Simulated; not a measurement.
# Pt36 slab: levels of theory, part 2 of 2

Aim: for Pt36 slab, compare levels of theory; the runs are relaxing the atoms and single point.

DFT PBE, scalar-relativistic, plane waves, PAW, and further levels as typed in the inputs. Earlier steps stand in the parts before.

### Step 3. Single point: LDA

It takes the final geometry of step 2.

The input, input.yaml:

```yaml
crystal:
  lattice:
    - [8.3240610281, 0.0, 0.0]
    - [4.1620305141, 7.208848313, 0.0]
    - [0.0, 0.0, 23.7965673689]
  atoms:
    - { symbol: Pt, position: [0.0, 0.0, 0.3571943746] }
    - { symbol: Pt, position: [0.3333333333, 0.0, 0.3571943746] }
    - { symbol: Pt, position: [0.6666666667, 0.0, 0.3571943746] }
    - { symbol: Pt, position: [0.0, 0.3333333333, 0.3571943746] }
    - { symbol: Pt, position: [0.3333333333, 0.3333333333, 0.3571943746] }
    - { symbol: Pt, position: [0.6666666667, 0.3333333333, 0.3571943746] }
    - { symbol: Pt, position: [0.0, 0.6666666667, 0.3571943746] }
    - { symbol: Pt, position: [0.3333333333, 0.6666666667, 0.3571943746] }
    - { symbol: Pt, position: [0.6666666667, 0.6666666667, 0.3571943746] }
    - { symbol: Pt, position: [0.1111111111, 0.1111111111, 0.4523981249] }
    - { symbol: Pt, position: [0.4444444444, 0.1111111111, 0.4523981249] }
    - { symbol: Pt, position: [0.7777777778, 0.1111111111, 0.4523981249] }
    - { symbol: Pt, position: [0.1111111111, 0.4444444444, 0.4523981249] }
    - { symbol: Pt, position: [0.4444444444, 0.4444444444, 0.4523981249] }
    - { symbol: Pt, position: [0.7777777778, 0.4444444444, 0.4523981249] }
    - { symbol: Pt, position: [0.1111111111, 0.7777777778, 0.4523981249] }
    - { symbol: Pt, position: [0.4444444444, 0.7777777778, 0.4523981249] }
    - { symbol: Pt, position: [0.7777777778, 0.7777777778, 0.4523981249] }
    - { symbol: Pt, position: [-0.1111111111, 0.2222222222, 0.54905772] }
    - { symbol: Pt, position: [0.2222222222, 0.2222222222, 0.54905772] }
    - { symbol: Pt, position: [0.5555555556, 0.2222222222, 0.54905772] }
    - { symbol: Pt, position: [-0.1111111111, 0.5555555556, 0.54905772] }
    - { symbol: Pt, position: [0.2222222222, 0.5555555556, 0.54905772] }
    - { symbol: Pt, position: [0.5555555556, 0.5555555556, 0.54905772] }
    - { symbol: Pt, position: [-0.1111111111, 0.8888888889, 0.54905772] }
    - { symbol: Pt, position: [0.2222222222, 0.8888888889, 0.54905772] }
    - { symbol: Pt, position: [0.5555555556, 0.8888888889, 0.54905772] }
    - { symbol: Pt, position: [0.0, 0.0, 0.6469520665] }
    - { symbol: Pt, position: [0.3333333333, 0.0, 0.6469520665] }
    - { symbol: Pt, position: [0.6666666667, 0.0, 0.6469520665] }
    - { symbol: Pt, position: [0.0, 0.3333333333, 0.6469520665] }
    - { symbol: Pt, position: [0.3333333333, 0.3333333333, 0.6469520665] }
    - { symbol: Pt, position: [0.6666666667, 0.3333333333, 0.6469520665] }
    - { symbol: Pt, position: [0.0, 0.6666666667, 0.6469520665] }
    - { symbol: Pt, position: [0.3333333333, 0.6666666667, 0.6469520665] }
    - { symbol: Pt, position: [0.6666666667, 0.6666666667, 0.6469520665] }
scf:
  occupations: { method: gaussian, width: 0.1 }
output:
  forces: true
hamiltonian:
  xc: lda
kpoints:
  mp_grid: { grid: [4, 4, 1] }
efield:
  axis: 3
  dipole_correction: true
```

The run is started by

```bash
$ dft run input.yaml --threads 8 --pin off --max-ram 15360MiB --backend cpu --events-out ev --progress --plain --runs-dir out
```

Standard output (excerpt; [...] marks lines left out):

```text
Warning: RAYON_NUM_THREADS=8 ignored (pool sized by the plan → 8); use --threads N
[...]
Pseudopotentials: kind: paw
Pseudopotential: Pt, paw, valence charge 18, recommended cutoff 420 eV (normal), Pt.paw
Functional definition: SPW92
[...]
Crystal: 36 atoms, lattice volume = 1427.958 Å³
Basis set: ecut = 420 eV, 27859 PW (Γ)
Bands: 389, of which v1, the nominal top of the filled ones, is band 324 counted from 1 (323 counted from 0)
Symmetry: 54 space group operations
Space group: P3m1 (ITA 156), of the structure as read, at distance tolerance 1.1e-4 Å
k-points: 4 of 16 (time reversal used)
[...]
SCF iter   1: F=—  HF=-440804.155818 eV  |F-HF|=—  |Δ(HF+E_count)|=         —  Δρ=7.86e-3  dr2=4.16e0  ethr=1.77e-3  p=-0.002 e·Å  D=-2.19e-4 V/Å  ΔV_dip=0.01 eV  dr2_dipole=3.98e-1  V_vac-E_F(+/−)=5.59/5.59 eV  ⟨swp⟩=7.0  Hψ=6470  notcnv=0  defer=61
[...]
SCF converged after 12 iterations
Free energy (F): -440803.982383 eV
[...]
E sigma→0 (E₀):  -440803.848170 eV
Entropy (-TS):   -0.268425 eV (-7.456 meV/atom)
Fermi energy:    4.920427 eV
Dipole field:    D = -0.001208 V/Å  (p = -0.009536 e·Å, saw-weighted, corrected)
Work function:   Φ+ = 6.1126 eV   Φ− = 6.0838 eV
Levels:          The Fermi level and band energies are counted from a zero that moves with the ramp; work functions are not
[...]
--- Forces (eV/Å), atoms counted from 1 ---
  atom   1  Pt    -0.00000000    -0.00000000     0.25914503
  atom   2  Pt    -0.00000000    -0.00000000     0.25914503
  atom   3  Pt    -0.00000000    -0.00000000     0.25914503
  atom   4  Pt    -0.00000000    -0.00000000     0.25914503
  atom   5  Pt    -0.00000000    -0.00000000     0.25914503
  atom   6  Pt    -0.00000000    -0.00000000     0.25914503
  atom   7  Pt    -0.00000000    -0.00000000     0.25914503
  atom   8  Pt    -0.00000000    -0.00000000     0.25914503
[...]
```

Run time: 69 s. Hardware: 8 threads of Arm Neoverse N1, shared host; peak memory 7.1 GiB.

### Step 4. Single point: RPBE

It takes the final geometry of step 2.

Edit input.yaml of step 3 so:

```diff
@@ -47,3 +47,3 @@
 hamiltonian:
-  xc: lda
+  xc: rpbe
 kpoints:
```

The run is started by

```bash
$ dft run input.yaml --threads 8 --pin off --max-ram 15360MiB --backend cpu --events-out ev --progress --plain --runs-dir out
```

Standard output (excerpt; [...] marks lines left out):

```text
[...]
SCF converged after 11 iterations
Free energy (F): -451315.485724 eV
[...]
E sigma→0 (E₀):  -451315.351057 eV
Entropy (-TS):   -0.269334 eV (-7.481 meV/atom)
Fermi energy:    5.424221 eV
Dipole field:    D = -0.001138 V/Å  (p = -0.008982 e·Å, saw-weighted, corrected)
Work function:   Φ+ = 5.5686 eV   Φ− = 5.5415 eV
Levels:          The Fermi level and band energies are counted from a zero that moves with the ramp; work functions are not
[...]
--- Forces (eV/Å), atoms counted from 1 ---
  atom   1  Pt    -0.00000000     0.00000000    -0.60825979
  atom   2  Pt    -0.00000000     0.00000000    -0.60825979
  atom   3  Pt    -0.00000000     0.00000000    -0.60825979
  atom   4  Pt    -0.00000000     0.00000000    -0.60825979
  atom   5  Pt    -0.00000000     0.00000000    -0.60825979
  atom   6  Pt    -0.00000000     0.00000000    -0.60825979
  atom   7  Pt    -0.00000000     0.00000000    -0.60825979
  atom   8  Pt    -0.00000000     0.00000000    -0.60825979
[...]
```

Run time: 69 s. Hardware: 8 threads of Arm Neoverse N1, shared host; peak memory 7.3 GiB.

### Step 5. Single point: PBE+D3(BJ)

It takes the final geometry of step 2.

Edit input.yaml of step 4 so:

```diff
@@ -47,3 +47,4 @@
 hamiltonian:
-  xc: rpbe
+  xc: pbe
+  dispersion: d3bj
 kpoints:
```

The run is started by

```bash
$ dft run input.yaml --threads 8 --pin off --max-ram 15360MiB --backend cpu --events-out ev --progress --plain --runs-dir out
```

Standard output (excerpt; [...] marks lines left out):

```text
Warning: RAYON_NUM_THREADS=8 ignored (pool sized by the plan → 8); use --threads N
[...]
[... 3 set-up lines as earlier in the session ...]
[...]
Crystal: 36 atoms, lattice volume = 1427.958 Å³
Basis set: ecut = 420 eV, 27859 PW (Γ), exchange–correlation on 120×120×320 points (8 copies of the dense FFT grid, shifted against one another)
Bands: 389, of which v1, the nominal top of the filled ones, is band 324 counted from 1 (323 counted from 0)
[... 2 set-up lines as earlier in the session ...]
k-points: 4 of 16 (time reversal used)
[...]
SCF converged after 11 iterations
Free energy (F): -450838.806455 eV
[...]
E sigma→0 (E₀):  -450838.672675 eV
Entropy (-TS):   -0.267561 eV (-7.432 meV/atom)
Fermi energy:    5.294663 eV
Dipole field:    D = -0.001134 V/Å  (p = -0.008950 e·Å, saw-weighted, corrected)
Work function:   Φ+ = 5.7283 eV   Φ− = 5.7013 eV
Levels:          The Fermi level and band energies are counted from a zero that moves with the ramp; work functions are not
[...]
--- Forces (eV/Å), atoms counted from 1 ---
  atom   1  Pt     0.00000000     0.00000000    -0.22841459
  atom   2  Pt    -0.00000000     0.00000000    -0.22841459
  atom   3  Pt    -0.00000000     0.00000000    -0.22841459
  atom   4  Pt     0.00000000     0.00000000    -0.22841459
  atom   5  Pt    -0.00000000     0.00000000    -0.22841459
  atom   6  Pt    -0.00000000     0.00000000    -0.22841459
  atom   7  Pt     0.00000000     0.00000000    -0.22841459
  atom   8  Pt    -0.00000000     0.00000000    -0.22841459
[...]
```

Run time: 70 s. Hardware: 8 threads of Arm Neoverse N1, shared host; peak memory 7.4 GiB.

### Step 6. Single point: r2SCAN

It takes the final geometry of step 2.

Edit input.yaml of step 5 so:

```diff
@@ -47,4 +47,3 @@
 hamiltonian:
-  xc: pbe
-  dispersion: d3bj
+  xc: r2scan
 kpoints:
```

The run is started by

```bash
$ dft run input.yaml --threads 8 --pin off --max-ram 15360MiB --backend cpu --events-out ev --progress --plain --runs-dir out
```

Standard output (excerpt; [...] marks lines left out):

```text
Warning: RAYON_NUM_THREADS=8 ignored (pool sized by the plan → 8); use --threads N
[...]
[... 1 set-up line as earlier in the session ...]
Pseudopotential: Pt, paw, valence charge 18, recommended cutoff 500 eV (meta_gga), Pt.paw
Functional definition: r2SCAN
[...]
Crystal: 36 atoms, lattice volume = 1427.958 Å³
Basis set: ecut = 500 eV, 36171 PW (Γ), exchange–correlation on 256×256×720 points (64 copies of the dense FFT grid, shifted against one another)
Bands: 389, of which v1, the nominal top of the filled ones, is band 324 counted from 1 (323 counted from 0)
[... 2 set-up lines as earlier in the session ...]
k-points: 4 of 16 (time reversal used)
[...]
SCF converged after 12 iterations
Free energy (F): -451312.368536 eV
[...]
E sigma→0 (E₀):  -451312.241200 eV
Entropy (-TS):   -0.254671 eV (-7.074 meV/atom)
Fermi energy:    5.134773 eV
Dipole field:    D = -0.001062 V/Å  (p = -0.008382 e·Å, saw-weighted, corrected)
Work function:   Φ+ = 5.8059 eV   Φ− = 5.7807 eV
Levels:          The Fermi level and band energies are counted from a zero that moves with the ramp; work functions are not
[...]
--- Forces (eV/Å), atoms counted from 1 ---
  atom   1  Pt    -0.00000000     0.00000000    -0.19336211
  atom   2  Pt    -0.00000000     0.00000000    -0.19336211
  atom   3  Pt    -0.00000000     0.00000000    -0.19336211
  atom   4  Pt    -0.00000000     0.00000000    -0.19336211
  atom   5  Pt    -0.00000000     0.00000000    -0.19336211
  atom   6  Pt    -0.00000000     0.00000000    -0.19336211
  atom   7  Pt    -0.00000000     0.00000000    -0.19336211
  atom   8  Pt    -0.00000000     0.00000000    -0.19336211
[...]
```

It took 2.3 min on 8 threads of Arm Neoverse N1, shared host; peak memory 11 GiB.

### Step 7. Single point: r2SCAN+rVV10

It takes the final geometry of step 2.

Edit input.yaml of step 6 so:

```diff
@@ -48,2 +48,3 @@
   xc: r2scan
+  dispersion: rvv10
 kpoints:
```

The run is started by

```bash
$ dft run input.yaml --threads 8 --pin off --max-ram 15360MiB --backend cpu --events-out ev --progress --plain --runs-dir out
```

Standard output (excerpt; [...] marks lines left out):

```text
[...]
SCF converged after 12 iterations
Free energy (F): -451203.417972 eV
[...]
E sigma→0 (E₀):  -451203.291365 eV
Entropy (-TS):   -0.253215 eV (-7.034 meV/atom)
Fermi energy:    5.089548 eV
Dipole field:    D = -0.001002 V/Å  (p = -0.007905 e·Å, saw-weighted, corrected)
Work function:   Φ+ = 5.8773 eV   Φ− = 5.8535 eV
Levels:          The Fermi level and band energies are counted from a zero that moves with the ramp; work functions are not
[...]
--- Forces (eV/Å), atoms counted from 1 ---
  atom   1  Pt     0.00000000    -0.00000000    -0.08856821
  atom   2  Pt    -0.00000000    -0.00000000    -0.08856821
  atom   3  Pt    -0.00000000     0.00000000    -0.08856821
  atom   4  Pt    -0.00000000    -0.00000000    -0.08856821
  atom   5  Pt     0.00000000    -0.00000000    -0.08856821
  atom   6  Pt    -0.00000000    -0.00000000    -0.08856821
  atom   7  Pt    -0.00000000    -0.00000000    -0.08856821
  atom   8  Pt    -0.00000000    -0.00000000    -0.08856821
[...]
```

Wall time 3 min (8 threads of Arm Neoverse N1, shared host); peak memory 11 GiB.

### Step 8. The runs side by side

This closing draws on all 2 parts.

| step | level | energy (eV) | gap on the mesh (eV) | time |
| --- | --- | --- | --- | --- |
| 2 | PBE | -450818.068 | 0.00 | 5.6 min |
| 3 | LDA | -440803.848 | n/a | 69 s |
| 4 | RPBE | -451315.351 | n/a | 69 s |
| 5 | PBE+D3(BJ) | -450838.673 | n/a | 70 s |
| 6 | r2SCAN | -451312.241 | n/a | 2.3 min |
| 7 | r2SCAN+rVV10 | -451203.291 | n/a | 3 min |

Totals of different systems or levels have different zeros; only balanced differences at one level mean anything.

**Reading.** The runs treat Pt without spin-orbit coupling.
